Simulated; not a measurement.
# SnGeH: the cost of one run

Method: DFT PBE+D3(BJ), scalar-relativistic, plane waves, PAW.

10 further runs of the same task are left out: 1 that didn't finish, 9 set aside as unsound or not needed.

### Step 1. Starting point

The structure is trigonal, space group P3m1 (No. 156). Conventional cell: a = 4.338 Å, b = 4.338 Å, c = 18.177 Å, α = 90.00°, β = 90.00°, γ = 120.00°. Around Ge (site symmetry 3m) lie 3 Sn at 2.62 Å. Sn (site symmetry 3m) has 3 Ge at 2.62 Å as nearest neighbours.

Coordinates:

```xyz
2
Lattice="4.3384 0.0000 0.0000 -2.1692 3.7572 0.0000 0.0000 0.0000 18.1771" Properties=species:S:1:pos:R:3 pbc="T T T"
Ge    0.0000    2.5048    4.7771
Sn    2.1692    1.2524    4.0000
```

This is the clean substrate in the cell of the map, relaxed beforehand with the same method.

### Step 2. The scan

Atoms count from 1 in the order of the input.

H is moved over the surface cell at a fixed height above a rigid substrate; the origin of the map has the adsorbate above Ge1; the height is held at 3.10 Å.

- position of H3 along the first surface vector, from above Ge1: 9 values from 0.000 to 0.889, periodic
- position of H3 along the second surface vector, from above Ge1: 9 values from 0.000 to 0.889, periodic

Nothing else is relaxed. Points are written as (first, second).

The two vectors of the plane (Å): (4.338, 0.000, 0.000); (-2.169, 3.757, 0.000).

### Step 3. Grid point (0/9, 2/9) of the map's two axes

The cell repeats along c, and a dipole correction in the vacuum removes the field between the copies.

File input.yaml:

```yaml
crystal:
  lattice:
    - [4.3384064002, 0.0, 0.0]
    - [-2.1692032001, 3.7571701546, 0.0]
    - [0.0, 0.0, 18.1770937328]
  atoms:
    - { symbol: Ge, position: [0.3333333333, 0.6666666667, 0.2628084447] }
    - { symbol: Sn, position: [0.6666666667, 0.3333333333, 0.2200571807] }
    - { symbol: H, position: [0.3333333333, 0.8888888889, 0.4333527597], spin: 1.0 }
basis:
  ecutwfc: 420
kpoints:
  mp_grid: { grid: [6, 6, 1] }
hamiltonian:
  xc: pbe
  pseudopotentials: { kind: paw, paw: { folder: soft_1 } }
  dispersion: d3bj
scf:
  occupations: { method: gaussian, width: 0.05 }
output:
  forces: true
  eigenvalues: true
  populations: true
magnetization:
  spin_polarized: true
efield:
  axis: 3
  dipole_correction: true
  ramp_width: 0.04
```

On the command line:

```bash
$ dft run input.yaml --threads 1 --pin off --max-ram 3072MiB --backend cpu --events-out ev --progress --plain --runs-dir out
```

**Question.** How long does this run take on 1 thread of Arm Neoverse V1, shared host, and how much memory does it need?

About 36 s, with a peak of 0.52 GiB.
